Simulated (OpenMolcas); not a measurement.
**C7H15Br (SMILES CCCCCCCBr): a chain of runs**

We compute a single-point energy (HF/ANO-RCC-MB), then a single-point energy (CASSCF(6,6)/ANO-RCC-VDZ), then the energy (CASPT2(6,6)/ANO-RCC-VDZ) of C7H15Br. 

The results are computed with OpenMolcas 26.06.

**1. Starting point**

The species is C7H15Br (23 atoms), meant as a singlet with charge 0. As SMILES, `CCCCCCCBr`. The shape is that of a GFN2-xTB optimisation. This is one conformer, not always the lowest.

Some bond lengths: C1–C2 1.524 Å, C2–C3 1.527 Å, C3–C4 1.529 Å, C4–C5 1.528 Å, C5–C6 1.529 Å, C6–C7 1.518 Å, C7–Br8 1.956 Å, C1–H9 1.087 Å, C1–H10 1.088 Å, C1–H11 1.088 Å, C2–H12 1.091 Å, C2–H13 1.092 Å, C3–H14 1.093 Å, C3–H15 1.093 Å, C4–H16 1.092 Å, C4–H17 1.094 Å. Some angles: C1–C2–C3 111.5°, C2–C3–C4 113.3°, C3–C4–C5 112.7°, C4–C5–C6 113.4°, C5–C6–C7 114.1°, C6–C7–Br8 111.8°, C1–C2–H12 109.0°, C1–C2–H13 109.4°, C3–C2–H12 109.9°, C3–C2–H13 109.3°.

**2. The energy at HF/ANO-RCC-MB (DKH2) (run 1)**

File step1.inp:

```
&GATEWAY
  COORD
  23
  bohr
  C      4.74585819     3.99669516     2.19890422
  C      2.75444590     1.95717045     1.79045881
  C      2.26878629     1.49806149    -1.01723957
  C      0.40846430    -0.65548930    -1.51918863
  C     -2.27368068    -0.04004330    -0.64343285
  C     -4.23784312    -1.96565532    -1.52735224
  C     -3.89145632    -4.58519367    -0.41160125
  Br    -4.22737403    -4.56196894     3.26973642
  H      5.06656361     4.30016628     4.20596344
  H      4.13819786     5.77454950     1.36366417
  H      6.52936281     3.45315324     1.33220023
  H      1.00610909     2.53191175     2.71916472
  H      3.38531207     0.19855352     2.66880351
  H      4.06417728     1.04269418    -1.93184812
  H      1.55488555     3.23288676    -1.88118456
  H      1.09632461    -2.35097048    -0.56470686
  H      0.37626337    -1.04190050    -3.54979383
  H     -2.32738670     0.07445521     1.41440331
  H     -2.80781177     1.81035763    -1.38664324
  H     -6.12284492    -1.27269275    -1.04435714
  H     -4.14364027    -2.15585625    -3.58458369
  H     -5.33550943    -5.88462605    -1.09473724
  H     -2.02718480    -5.35625862    -0.80662960
  BASIS = ANO-RCC-MB
  GROUP = NoSym

&SEWARD

&SCF
  PRORBITALS = 1 1
```

On the command line:

```
$ export MOLCAS_MEM=1860
$ pymolcas step1.inp > step1.log
```

The log of the run:

```text
--- Start Module: gateway ---
[...]
--- Stop Module: gateway /rc=_RC_ALL_IS_WELL_ ---
--- Start Module: seward ---
[...]
      Basis functions           68
--- Stop Module: seward /rc=_RC_ALL_IS_WELL_ ---
[...]
--- Start Module: scf ---
[...]
       Convergence after   9 Iterations
[...]
::    Total SCF energy                              -2877.9079146220
[...]
      Total spin, S                                     0.0000000000
[...]
      Total electronic charge=   92.000000
      Total            charge=   -0.000000
[...]
      Dipole Moment (debye):
      Origin of the operator (angstrom)=   -0.9863   -1.0497    0.7203
                   X=  2.3070E-01               Y=  2.9294E-01               Z= -2.0667E+00           Total=  2.1001E+00
      Quadrupole Moment (debye*angstrom):
[...]
--- Stop Module: scf /rc=_RC_ALL_IS_WELL_ ---
[...]
```

It took 27 s on 1 thread of Arm Neoverse V1, shared host; peak memory 0.42 GiB.

**3. The energy at CASSCF(6,6)/ANO-RCC-VDZ (DKH2, RICD fitting) (run 2)**

File step2.inp:

```
* C7H15Br CASSCF
&gateway
coord
23
bohr
C      4.74585819     3.99669516     2.19890422
C      2.75444590     1.95717045     1.79045881
C      2.26878629     1.49806149    -1.01723957
C      0.40846430    -0.65548930    -1.51918863
C     -2.27368068    -0.04004330    -0.64343285
C     -4.23784312    -1.96565532    -1.52735224
C     -3.89145632    -4.58519367    -0.41160125
Br    -4.22737403    -4.56196894     3.26973642
H      5.06656361     4.30016628     4.20596344
H      4.13819786     5.77454950     1.36366417
H      6.52936281     3.45315324     1.33220023
H      1.00610909     2.53191175     2.71916472
H      3.38531207     0.19855352     2.66880351
H      4.06417728     1.04269418    -1.93184812
H      1.55488555     3.23288676    -1.88118456
H      1.09632461    -2.35097048    -0.56470686
H      0.37626337    -1.04190050    -3.54979383
H     -2.32738670     0.07445521     1.41440331
H     -2.80781177     1.81035763    -1.38664324
H     -6.12284492    -1.27269275    -1.04435714
H     -4.14364027    -2.15585625    -3.58458369
H     -5.33550943    -5.88462605    -1.09473724
H     -2.02718480    -5.35625862    -0.80662960
basis
ANO-RCC-MB
group
NoSym
&seward
&rasscf
fileorb
$CurrDir/step1.ScfOrb
spin
1
nactel
6 0 0
inactive
43
ras2
6
orblisting
Nothing
>>> COPY $Project.RunFile RUNFIL1
>>> COPY $Project.RasOrb INPORB
&gateway
coord
23
bohr
C      4.74585819     3.99669516     2.19890422
C      2.75444590     1.95717045     1.79045881
C      2.26878629     1.49806149    -1.01723957
C      0.40846430    -0.65548930    -1.51918863
C     -2.27368068    -0.04004330    -0.64343285
C     -4.23784312    -1.96565532    -1.52735224
C     -3.89145632    -4.58519367    -0.41160125
Br    -4.22737403    -4.56196894     3.26973642
H      5.06656361     4.30016628     4.20596344
H      4.13819786     5.77454950     1.36366417
H      6.52936281     3.45315324     1.33220023
H      1.00610909     2.53191175     2.71916472
H      3.38531207     0.19855352     2.66880351
H      4.06417728     1.04269418    -1.93184812
H      1.55488555     3.23288676    -1.88118456
H      1.09632461    -2.35097048    -0.56470686
H      0.37626337    -1.04190050    -3.54979383
H     -2.32738670     0.07445521     1.41440331
H     -2.80781177     1.81035763    -1.38664324
H     -6.12284492    -1.27269275    -1.04435714
H     -4.14364027    -2.15585625    -3.58458369
H     -5.33550943    -5.88462605    -1.09473724
H     -2.02718480    -5.35625862    -0.80662960
basis
ANO-RCC-VDZ
group
NoSym
ricd
&seward
>>> COPY $Project.RunFile RUNFIL2
&expbas
&rasscf
fileorb
$Project.ExpOrb
spin
1
nactel
6 0 0
inactive
43
ras2
6
orblisting
Nothing
orbappear
Compact
```

On the command line:

```
$ export MOLCAS_MEM=1860
$ pymolcas step2.inp > step2.log
```

The log of the run:

```text
--- Start Module: gateway ---
[...]
--- Stop Module: gateway /rc=_RC_ALL_IS_WELL_ ---
[...]
      Basis functions           68
[...]
      Number of active orbitals                  6
[...]
      Spin quantum number                      0.0
[...]
      Active orbitals                            6
[...]
      Number of CSFs                           175
[...]
      Number of root(s) required                 1
[...]
      Convergence after 22 iterations
[...]
      printout of CI-coefficients larger than  0.05 for root  1
      energy=   -2877.965295
      conf/sym  111111     Coeff  Weight
             1  222000  -0.97891 0.95827
            16  220002   0.06695 0.00448
            31  202020   0.05353 0.00287
            41  022200   0.13765 0.01895
      Natural orbitals and occupation numbers for root  1
      sym 1:   1.955400   1.982415   1.977485   0.044713   0.019362   0.020625
      ************************************************************************************************************************
      *                                                    Final results                                                     *
[...]
::    RASSCF root number  1 Total energy:  -2877.96529457
[...]
      Basis functions          115
[...]
--- Start Module: expbas ---
[...]
--- Stop Module: expbas /rc=_RC_ALL_IS_WELL_ ---
--- Start Module: rasscf ---
[...]
      Convergence after 12 iterations
[...]
      Natural orbitals and occupation numbers for root  1
      sym 1:   1.963277   1.981421   1.977539   0.037211   0.019269   0.021285
      ************************************************************************************************************************
      *                                                    Final results                                                     *
[...]
::    RASSCF root number  1 Total energy:  -2878.22289098
[...]
      Total electronic charge=   92.000000
      Total            charge=   -0.000000
[...]
      Dipole Moment (debye):
      Origin of the operator (angstrom)=   -0.9863   -1.0497    0.7203
                   X=  3.0234E-01               Y=  3.7103E-01               Z= -2.1462E+00           Total=  2.1990E+00
      Quadrupole Moment (debye*angstrom):
[...]
--- Stop Module: rasscf /rc=_RC_ALL_IS_WELL_ ---
[...]
```

It took 44 s on 1 thread of Arm Neoverse V1, shared host; peak memory 0.42 GiB.

**4. The energy at CASPT2(6,6)/ANO-RCC-VDZ (DKH2, RICD fitting, ipea shift 0.25 Eh, pt2 variant SS) (run 3)**

File step3.inp:

```
* C7H15Br CASPT2

&GATEWAY
 Coord
 23
 bohr
 C      4.74585819     3.99669516     2.19890422
 C      2.75444590     1.95717045     1.79045881
 C      2.26878629     1.49806149    -1.01723957
 C      0.40846430    -0.65548930    -1.51918863
 C     -2.27368068    -0.04004330    -0.64343285
 C     -4.23784312    -1.96565532    -1.52735224
 C     -3.89145632    -4.58519367    -0.41160125
 Br    -4.22737403    -4.56196894     3.26973642
 H      5.06656361     4.30016628     4.20596344
 H      4.13819786     5.77454950     1.36366417
 H      6.52936281     3.45315324     1.33220023
 H      1.00610909     2.53191175     2.71916472
 H      3.38531207     0.19855352     2.66880351
 H      4.06417728     1.04269418    -1.93184812
 H      1.55488555     3.23288676    -1.88118456
 H      1.09632461    -2.35097048    -0.56470686
 H      0.37626337    -1.04190050    -3.54979383
 H     -2.32738670     0.07445521     1.41440331
 H     -2.80781177     1.81035763    -1.38664324
 H     -6.12284492    -1.27269275    -1.04435714
 H     -4.14364027    -2.15585625    -3.58458369
 H     -5.33550943    -5.88462605    -1.09473724
 H     -2.02718480    -5.35625862    -0.80662960
 Basis
 ANO-RCC-VDZ
 Group
 NoSym
 RICD

&SEWARD

&RASSCF
 FileOrb
 $CurrDir/step2.RasOrb
 Spin
 1
 Nactel
 6 0 0
 Inactive
 43
 Ras2
 6
 OrbListing
 Nothing
 OrbAppear
 Compact

&CASPT2
 Imaginary
 0.2
```

On the command line:

```
$ export MOLCAS_MEM=1860
$ pymolcas step3.inp > step3.log
```

The log of the run:

```text
--- Start Module: gateway ---
[...]
--- Stop Module: gateway /rc=_RC_ALL_IS_WELL_ ---
[...]
      Basis functions          115
[...]
--- Start Module: rasscf ---
[...]
      Number of active orbitals                  6
[...]
      Spin quantum number                      0.0
[...]
      Active orbitals                            6
[...]
      Number of CSFs                           175
[...]
      Number of root(s) required                 1
[...]
      Convergence after  4 iterations
[...]
      printout of CI-coefficients larger than  0.05 for root  1
      energy=   -2878.222891
      conf/sym  111111     Coeff  Weight
             1  222000  -0.98066 0.96170
            16  220002   0.07076 0.00501
            31  202020   0.05925 0.00351
            41  022200   0.12185 0.01485
      Natural orbitals and occupation numbers for root  1
      sym 1:   1.963270   1.981419   1.977537   0.037218   0.019270   0.021286
      ************************************************************************************************************************
      *                                                    Final results                                                     *
[...]
::    RASSCF root number  1 Total energy:  -2878.22289100
[...]
      Total electronic charge=   92.000000
      Total            charge=   -0.000000
[...]
      Dipole Moment (debye):
      Origin of the operator (angstrom)=   -0.9863   -1.0497    0.7203
                   X=  3.0213E-01               Y=  3.7071E-01               Z= -2.1460E+00           Total=  2.1986E+00
      Quadrupole Moment (debye*angstrom):
[...]
--- Stop Module: rasscf /rc=_RC_ALL_IS_WELL_ ---
[...]
--- Start Module: caspt2 ---
[...]
      E2 (Variational):          -0.6197914019
      Total energy:           -2878.8426824002
[...]
      Reference weight:           0.80997
[...]
::    CASPT2 Root  1     Total energy:  -2878.84268240
[...]
--- Stop Module: caspt2 /rc=_RC_ALL_IS_WELL_ ---
[...]
```

Run time: 16 s. Hardware: 1 thread of Arm Neoverse V1, shared host; peak memory 0.24 GiB.

**5. Summary of results**

| quantity | value |
| --- | --- |
| run 1, HF/ANO-RCC-MB: total energy | -2877.90791 Eh |
| run 1, HF/ANO-RCC-MB: dipole moment | 2.10 D |
| run 1, HF/ANO-RCC-MB: HOMO energy | -11.17 eV |
| run 1, HF/ANO-RCC-MB: LUMO energy | 5.07 eV |
| run 1, HF/ANO-RCC-MB: HOMO–LUMO gap | 16.24 eV |
| run 2, CASSCF(6,6)/ANO-RCC-VDZ: total energy | -2878.22289 Eh |
| run 2, CASSCF(6,6)/ANO-RCC-VDZ: dipole moment (CASSCF density) | 2.20 D |
| run 3, CASPT2(6,6)/ANO-RCC-VDZ: total energy | -2878.84268 Eh |
| run 3, CASPT2(6,6)/ANO-RCC-VDZ: dipole moment (CASSCF density) | 2.20 D |
